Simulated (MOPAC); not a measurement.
**GeSiH3Cl2F (SMILES F[SiH](Cl)[GeH2][Cl]) at AM1**

Wanted: a geometry optimisation of GeSiH3Cl2F. 

Program for the calculation: MOPAC 23.2.5.

9 further runs of the same task are left out: 4 that didn't finish, 5 set aside as unsound or not needed.

### 1 The system as given

GeSiH3Cl2F: 8 atoms, total charge 0, spin state singlet. As SMILES, `F[SiH](Cl)[GeH2][Cl]`. All atoms were displaced at random from a relaxed shape. The run starts from this shape.

Bond lengths: F1–Si2 1.594 Å, Si2–Cl3 2.041 Å, Si2–Ge4 2.372 Å, Ge4–Cl5 2.175 Å, Si2–H6 1.480 Å, Ge4–H7 1.530 Å, Ge4–H8 1.540 Å. Some angles: F1–Si2–Cl3 108.5°, F1–Si2–Ge4 109.3°, Cl3–Si2–Ge4 109.1°, Si2–Ge4–Cl5 106.0°, F1–Si2–H6 107.4°, Cl3–Si2–H6 108.4°, Ge4–Si2–H6 113.9°, Si2–Ge4–H7 114.2°, Si2–Ge4–H8 112.3°, Cl5–Ge4–H7 106.7°.

### 2 A structure relaxation at AM1

Contents of calc.mop:

```
CYCLES=300 GRADIENTS GNORM=0.01 PRECISE DISP AM1 AUX(PRECISION=9) THREADS=1
Cl2FGeH3Si
F[SiH](Cl)[GeH2][Cl]
F     -1.435381    -0.828349    -1.547897
Si    -1.146933     0.106726    -0.289780
Cl    -1.280920     2.054607    -0.884548
Ge     1.044649    -0.312044     0.514474
Cl     2.396745     0.333701    -1.061980
H     -2.211432    -0.150816     0.705591
H      1.346359    -1.788910     0.776313
H      1.385550     0.541095     1.750338
```

Launch:

```bash
$ mopac calc.mop
```

calc.out:

```text
MOPAC v23.2.5
AM1 CALCULATION RESULTS
[...]
 *  GNORM      - EXIT WHEN GRADIENT NORM DROPS BELOW 0.010
[...]
           Empirical Formula: H3 F Si Cl2 Ge  =     8 atoms
      MOLECULAR POINT GROUP   :   C1
[...]
 CYCLE:     1 TIME:   0.004 TIME LEFT:  2.00D  GRAD.:    51.095 HEAT: -145.9156
[...]
 CYCLE:    65 TIME:   0.004 TIME LEFT:  2.00D  GRAD.:     0.010 HEAT: -148.6014
[...]
     SCF FIELD WAS ACHIEVED
[...]
                              SUM =       -148.60137 KCAL/MOL = FINAL HEAT OF FORMATION
          TOTAL ENERGY            =      -1443.72371 EV
          ELECTRONIC ENERGY       =      -3342.59361 EV
          CORE-CORE REPULSION     =       1898.86990 EV
          COSMO AREA              =        155.76 SQUARE ANGSTROMS
          COSMO VOLUME            =        155.59 CUBIC ANGSTROMS
          GRADIENT NORM           =          0.00990          =       0.00350 PER ATOM
          IONIZATION POTENTIAL    =         10.267454 EV
          HOMO LUMO ENERGIES (EV) =        -10.267 -2.091
          NO. OF FILLED LEVELS    =         16
          MOLECULAR WEIGHT        =        193.6036         POINT GROUP:  C1
[...]
                             CARTESIAN COORDINATES
   1    F       -1.411956091    -0.767556522    -1.719533651
   2   Si       -1.155946611     0.088835998    -0.381408237
   3   Cl       -1.482106265     2.089677460    -0.712777682
   4   Ge        1.089500684    -0.196193804     0.514095972
   5   Cl        2.499385872     0.061673957    -1.059882219
   6    H       -1.983841348    -0.381340077     0.714050734
   7    H        1.267488500    -1.627458274     1.101570813
   8    H        1.386533321     0.862859416     1.617502622
           Empirical Formula: H3 F Si Cl2 Ge  =     8 atoms
      MOLECULAR POINT GROUP   :   C1
[...]
              NET ATOMIC CHARGES AND DIPOLE CONTRIBUTIONS
  ATOM NO.   TYPE          CHARGE      No. of ELECS.   s-Pop       p-Pop
    1          F          -0.403866        7.4039     1.87732     5.52655
    2         Si           1.376303        2.6237     0.78511     1.83859
    3         Cl          -0.305744        7.3057     1.97989     5.32585
    4         Ge          -0.468864        4.4689     0.97441     3.49446
    5         Cl          -0.193766        7.1938     1.98234     5.21142
    6          H          -0.223772        1.2238     1.22377
    7          H           0.108421        0.8916     0.89158
    8          H           0.111289        0.8887     0.88871
 DIPOLE           X         Y         Z       TOTAL
 POINT-CHG.    -3.972    -0.585     2.360     4.658
 HYBRID         1.398    -0.310    -0.394     1.485
 SUM           -2.574    -0.895     1.966     3.361
[...]
 * JOB ENDED NORMALLY *
[...]
```

Wall time 0.2 s (1 thread of Arm Neoverse V2, shared host).

The path in brief:

| step | energy from the first frame kept (eV) | largest force (eV/Å) |
| --- | --- | --- |
| 0 | 0.0000 | 1.1749 |
| 3 | -0.0808 | 0.2971 |
| 6 | -0.0929 | 0.1770 |
| 9 | -0.1056 | 0.0900 |
| 12 | -0.1111 | 0.0544 |
| 15 | -0.1129 | 0.0619 |
| 18 | -0.1151 | 0.0400 |
| 21 | -0.1154 | 0.0147 |
| 24 | -0.1154 | 0.0053 |
| 27 | -0.1155 | 0.0057 |
| 30 | -0.1155 | 0.0055 |
| 33 | -0.1155 | 0.0072 |
| 36 | -0.1156 | 0.0062 |
| 39 | -0.1157 | 0.0097 |
| 42 | -0.1157 | 0.0080 |
| 45 | -0.1157 | 0.1206 |
| 48 | -0.1162 | 0.0203 |
| 51 | -0.1164 | 0.0069 |
| 54 | -0.1164 | 0.0058 |
| 57 | -0.1165 | 0.0015 |
| 60 | -0.1165 | 0.0169 |
| 63 | -0.1165 | 0.0014 |
| 64 | -0.1165 | 0.0002 |

After the run. Bond lengths: F1–Si2 1.609 Å, Si2–Cl3 2.054 Å, Si2–Ge4 2.434 Å, Ge4–Cl5 2.129 Å, Si2–H6 1.451 Å, Ge4–H7 1.557 Å, Ge4–H8 1.558 Å. Some angles: F1–Si2–Cl3 111.0°, F1–Si2–Ge4 113.0°, Cl3–Si2–Ge4 108.7°, Si2–Ge4–Cl5 109.0°, F1–Si2–H6 111.4°, Cl3–Si2–H6 110.3°, Ge4–Si2–H6 102.2°, Si2–Ge4–H7 110.6°, Si2–Ge4–H8 110.9°, Cl5–Ge4–H7 108.3°.

### 3 Outcome

Level: AM1.

```
               quantity            value
total energy at the end     -53.05587 Eh
          dipole moment           3.36 D
            HOMO energy        -10.27 eV
            LUMO energy         -2.09 eV
          HOMO–LUMO gap          8.18 eV
      heat of formation  -148.6 kcal/mol
```

At the final geometry: Bond lengths: F1–Si2 1.609 Å, Si2–Cl3 2.054 Å, Si2–Ge4 2.434 Å, Ge4–Cl5 2.129 Å, Si2–H6 1.451 Å, Ge4–H7 1.557 Å, Ge4–H8 1.558 Å. Some angles: F1–Si2–Cl3 111.0°, F1–Si2–Ge4 113.0°, Cl3–Si2–Ge4 108.7°, Si2–Ge4–Cl5 109.0°, F1–Si2–H6 111.4°, Cl3–Si2–H6 110.3°, Ge4–Si2–H6 102.2°, Si2–Ge4–H7 110.6°, Si2–Ge4–H8 110.9°, Cl5–Ge4–H7 108.3°. The optimisation took 64 steps and changed the energy by -0.116 eV.
